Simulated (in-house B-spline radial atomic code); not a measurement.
# Lv⁴⁸⁺: ionisation energy by several methods

Aim: the ionisation energy of Lv⁴⁸⁺ by several methods, each as the difference of two self-consistent energies (Lv⁴⁸⁺ and the next ion, [Kr] 4d10 4f14 5s2 5p5).

Method: scalar-relativistic (X2C), several functionals, spin-polarised; spherical all-electron atom at the radial basis limit. Code: in-house B-spline radial atomic code version 1.

## Step 1: The atom as given

- element: livermorium (Z = 116)
- charge: +48
- electrons: 68
- configuration: [Xe] 4f14
- nucleus: Fermi, rms radius 6.123 fm

Outer shells as boxes (Hund's rule):

[Xe] 4f14
```
[Xe] core
4f [↑↓][↑↓][↑↓][↑↓][↑↓][↑↓][↑↓]
```

Where spins are not typed, each open shell is filled with up spins first.

The configuration is taken from the isoelectronic series, and need not be the lowest at this charge.

## Step 2: LDA (VWN5)

The run's settings:

```ini
Z = 116
electrons = 68.0
configuration = [Xe] 4f14
hamiltonian = x2c
method = lda,vwn
spin_polarised = True
nucleus = fermi
rms_radius = 6.122588435307758
mass_number = 293
atomic_mass = 293.204583
speed_of_light = 137.035999084
```

The program writes no log. Results of the run, from its result record (rounded, main fields):

```text
status: converged
scf [iteration, energy, orbital gradient]:
  - [1, -50174.9033841, 11.4]
  - [2, -50446.7529318, 3.49]
  - [3, -50482.3200347, 1.2]
  - [4, -50486.3813391, 0.392]
  - [5, -50486.7782852, 0.141]
  - [6, -50486.8464197, 0.00354]
  - [7, -50486.8464403, 2.95e-05]
  - [8, -50486.8464403, 1.28e-06]
  - [9, -50486.8464403, 9.63e-09]
energy [hartree]: {"total": -50486.8464403, "kinetic": 75749.0577387, "nuclear": -138403.653034, "coulomb": 12831.5363914, "xc": -663.787536133}
orbitals [hartree, bohr; up spins, the down spins are equal]:
  - ["name", "occ", "eps", "<r>", "<r^2>", "<1/r>", "r_max"]
  - ["1s up", 1.0, -7797.3261, 0.0080711, 0.000101, 262.32, 0.0036007]
  - ["2s up", 1.0, -1669.5471, 0.037127, 0.001714, 66.621, 0.031604]
  - ["2p up", 3.0, -1263.2866, 0.038312, 0.0018308, 34.776, 0.028958]
  - ["3s up", 1.0, -500.67123, 0.099816, 0.011596, 21.922, 0.093209]
  - ["3p up", 3.0, -392.41978, 0.10947, 0.014056, 13.704, 0.10161]
  - ["3d up", 5.0, -322.67696, 0.10313, 0.012424, 11.614, 0.085279]
  - ["4s up", 1.0, -191.0368, 0.21289, 0.051434, 9.017, 0.20632]
  - ["4p up", 3.0, -155.33643, 0.23861, 0.064857, 6.2709, 0.23102]
  - ["4d up", 5.0, -129.03956, 0.24764, 0.070453, 5.4048, 0.23545]
  - ["5s up", 1.0, -94.03887, 0.39885, 0.17791, 4.332, 0.39867]
  - ["5p up", 3.0, -80.412454, 0.44511, 0.22209, 3.2921, 0.44767]
  - ["4f up", 7.0, -107.36643, 0.23198, 0.061529, 5.0086, 0.19575]
sum_r [bohr^k]: {"-1": 1316.987, "1": 13.25789, "2": 3.992673}
radius_at_0.001 [bohr]: 1.055
radius_enclosing [bohr]: {"0.5": 0.1689, "0.9": 0.3911, "0.99": 0.6164}
slater [hartree]:
  F0(5s up,5s up): 2.2447
  F0(5s up,5s down): 2.2447
  F0(5s up,5p up): 2.1133
  G1(5s up,5p up): 1.3166
  F0(5s up,5p down): 2.1133
  F0(5s down,5s down): 2.2447
  F0(5s down,5p up): 2.1133
  F0(5s down,5p down): 2.1133
  G1(5s down,5p down): 1.3166
  F0(5p up,5p up): 2.011
  F2(5p up,5p up): 1.0656
  F0(5p up,5p down): 2.011
  F2(5p up,5p down): 1.0656
  F0(5p down,5p down): 2.011
  F2(5p down,5p down): 1.0656
ionisation_energy [hartree]: 81.3367136
```

Run time: 0.41 s. Hardware: 1 thread, shared host.

The run also solves the next ion with the same method; the record keeps the difference, ionisation_energy. radius_at_0.001 is where the density falls to 0.001 electrons per bohr³.

Radial density 4πr²n(r) and radial functions P(r) = rR(r):

```csv
r (bohr),4πr²n,5s down,5p down
0.000986,144.9,0.5540,0.0322
0.00145,178.7,0.6009,0.0516
0.00214,208.2,0.6212,0.0835
0.00316,223.5,0.5917,0.1347
0.00465,215.3,0.4838,0.2137
0.00685,184.7,0.2676,0.3294
0.0101,156.4,-0.0630,0.4789
0.0149,172.2,-0.4412,0.6245
0.0219,229.7,-0.6687,0.6597
0.0323,240.9,-0.4562,0.4109
0.0476,189.6,0.2847,-0.2084
0.0701,222.2,0.8972,-0.8168
0.103,222.6,0.2673,-0.5135
0.152,159.7,-1.1051,0.7837
0.224,176.3,-0.5356,0.9436
0.331,80.12,1.6102,-1.0005
0.487,29.90,1.6232,-1.7956
0.718,2.750,0.3801,-0.6345
1.06,0.01280,0.0166,-0.0451
1.56,9.373e-07,0.0001,-0.0004
```

On the record's full grid the radial density has clear maxima near r = 0.0032, 0.027, 0.085, 0.18 bohr.

X-ray form factor of the spherical density:

```csv
sinθ/λ (1/Å),f (electrons)
0,68.000
0.1,67.707
0.2,66.841
0.3,65.441
0.4,63.569
0.6,58.729
0.8,53.031
1,47.152
1.4,36.633
1.8,28.737
2.5,20.003
4,12.560
6,7.956
```

## Step 3: PW91

Changes to the settings of step 2:

```diff
@@ -4,3 +4,3 @@
 hamiltonian = x2c
-method = lda,vwn
+method = pw91,pw91
 spin_polarised = True
```

From the record:

```text
status: converged
scf [iteration, energy, orbital gradient]:
  - [1, -50210.2931569, 11.3]
  - [2, -50482.7200676, 3.46]
  - [3, -50517.8133872, 1.18]
  - [4, -50521.8386594, 0.387]
  - [5, -50522.2353073, 0.139]
  - [6, -50522.3025455, 0.00337]
  - [7, -50522.3025661, 2.41e-05]
  - [8, -50522.3025661, 1.38e-06]
  - [9, -50522.3025661, 6.79e-09]
energy [hartree]: {"total": -50522.3025661, "kinetic": 75880.1974377, "nuclear": -138537.376833, "coulomb": 12834.522824, "xc": -699.645995256}
orbitals [hartree, bohr; up spins, the down spins are equal]:
  - ["name", "occ", "eps", "<r>"]
  - ["1s up", 1.0, -7805.6514, 0.0080607]
  - ["2s up", 1.0, -1671.3098, 0.037091]
  - ["2p up", 3.0, -1263.6031, 0.038301]
  - ["3s up", 1.0, -501.15232, 0.099733]
  - ["3p up", 3.0, -392.51848, 0.10943]
  - ["3d up", 5.0, -322.69339, 0.10312]
  - ["4s up", 1.0, -191.21171, 0.21278]
  - ["4p up", 3.0, -155.41099, 0.23851]
  - ["4d up", 5.0, -129.06976, 0.24757]
  - ["5s up", 1.0, -94.047092, 0.39874]
  - ["5p up", 3.0, -80.400561, 0.44514]
  - ["4f up", 7.0, -107.36893, 0.23197]
sum_r [bohr^k]: {"-1": 1318.545, "1": 13.2556, "2": 3.991439}
ionisation_energy [hartree]: 81.3190254
```

Wall time 0.41 s (1 thread, shared host).

## Step 4: OLYP

Changes to the settings of step 3:

```diff
@@ -4,3 +4,3 @@
 hamiltonian = x2c
-method = pw91,pw91
+method = optx,lyp
 spin_polarised = True
```

From the record:

```text
status: converged
scf [iteration, energy, orbital gradient]:
  - [1, -50217.5717186, 11.3]
  - [2, -50491.7465807, 3.48]
  - [3, -50526.9235059, 1.18]
  - [4, -50530.9683819, 0.395]
  - [5, -50531.3685966, 0.138]
  - [6, -50531.4360418, 0.00336]
  - [7, -50531.4360626, 2.87e-05]
  - [8, -50531.4360626, 1.84e-06]
  - [9, -50531.4360626, 2.08e-08]
energy [hartree]: {"total": -50531.4360626, "kinetic": 75888.6303454, "nuclear": -138551.148768, "coulomb": 12840.0326952, "xc": -708.950334835}
orbitals [hartree, bohr; up spins, the down spins are equal]:
  - ["name", "occ", "eps", "<r>"]
  - ["1s up", 1.0, -7803.6208, 0.0080624]
  - ["2s up", 1.0, -1671.6429, 0.037094]
  - ["2p up", 3.0, -1264.0467, 0.038304]
  - ["3s up", 1.0, -501.44056, 0.099733]
  - ["3p up", 3.0, -392.81602, 0.10942]
  - ["3d up", 5.0, -323.05211, 0.10309]
  - ["4s up", 1.0, -191.39577, 0.21272]
  - ["4p up", 3.0, -155.58028, 0.23845]
  - ["4d up", 5.0, -129.25676, 0.24744]
  - ["5s up", 1.0, -94.157899, 0.39836]
  - ["5p up", 3.0, -80.480098, 0.44457]
  - ["4f up", 7.0, -107.56501, 0.23178]
sum_r [bohr^k]: {"-1": 1318.67, "1": 13.24673, "2": 3.985044}
ionisation_energy [hartree]: 81.3827914
```

It took 0.41 s on 1 thread, shared host.

## Step 5: LDA (PW92)

Changes to the settings of step 4:

```diff
@@ -4,3 +4,3 @@
 hamiltonian = x2c
-method = optx,lyp
+method = lda,pw
 spin_polarised = True
```

From the record:

```text
status: converged
scf [iteration, energy, orbital gradient]:
  - [1, -50174.8748312, 11.4]
  - [2, -50446.7253637, 3.49]
  - [3, -50482.2924946, 1.2]
  - [4, -50486.353806, 0.392]
  - [5, -50486.7507532, 0.141]
  - [6, -50486.8188878, 0.00354]
  - [7, -50486.8189084, 2.95e-05]
  - [8, -50486.8189084, 1.28e-06]
  - [9, -50486.8189084, 9.63e-09]
energy [hartree]: {"total": -50486.8189084, "kinetic": 75749.0670829, "nuclear": -138403.664983, "coulomb": 12831.5390946, "xc": -663.760102437}
orbitals [hartree, bohr; up spins, the down spins are equal]:
  - ["name", "occ", "eps", "<r>"]
  - ["1s up", 1.0, -7797.3259, 0.0080711]
  - ["2s up", 1.0, -1669.5468, 0.037127]
  - ["2p up", 3.0, -1263.2863, 0.038312]
  - ["3s up", 1.0, -500.67087, 0.099816]
  - ["3p up", 3.0, -392.41941, 0.10947]
  - ["3d up", 5.0, -322.67659, 0.10313]
  - ["4s up", 1.0, -191.03637, 0.21289]
  - ["4p up", 3.0, -155.33598, 0.23861]
  - ["4d up", 5.0, -129.03911, 0.24764]
  - ["5s up", 1.0, -94.038366, 0.39885]
  - ["5p up", 3.0, -80.411952, 0.44511]
  - ["4f up", 7.0, -107.36598, 0.23198]
sum_r [bohr^k]: {"-1": 1316.987, "1": 13.25789, "2": 3.992672}
ionisation_energy [hartree]: 81.3362134
```

Wall time 0.38 s (1 thread, shared host).

## Step 6: All methods side by side

| method | rung | total energy (hartree) | ΔSCF (eV) | −ε highest (eV) |
| --- | --- | --- | --- | --- |
| LDA (VWN5) | LDA | -50486.8464 | 2213.28 | 2188.13 (5p up) |
| LDA (PW92) | LDA | -50486.8189 | 2213.27 | 2188.12 (5p up) |
| PW91 | GGA | -50522.3026 | 2212.80 | 2187.81 (5p up) |
| OLYP | GGA | -50531.4361 | 2214.54 | 2189.98 (5p up) |

**Reading.** For the ionisation energy the methods span 1.74 eV, from PW91 (2212.80 eV) to OLYP (2214.54 eV), which is 0.078 % of the mean. No tabulated value is at hand. Relativistic terms that a run leaves out are large in so heavy an atom.

Members of this set that are not shown: 3 used exact exchange with fractional occupations of an open shell, which is unsound here.

What each method cost (CPU seconds, one thread, shared host; runs marked * also made radial tables):

| method | CPU time |
| --- | --- |
| LDA (PW92) | 0.38 s |
| LDA (VWN5)* | 0.41 s |
| PW91 | 0.41 s |
| OLYP | 0.41 s |
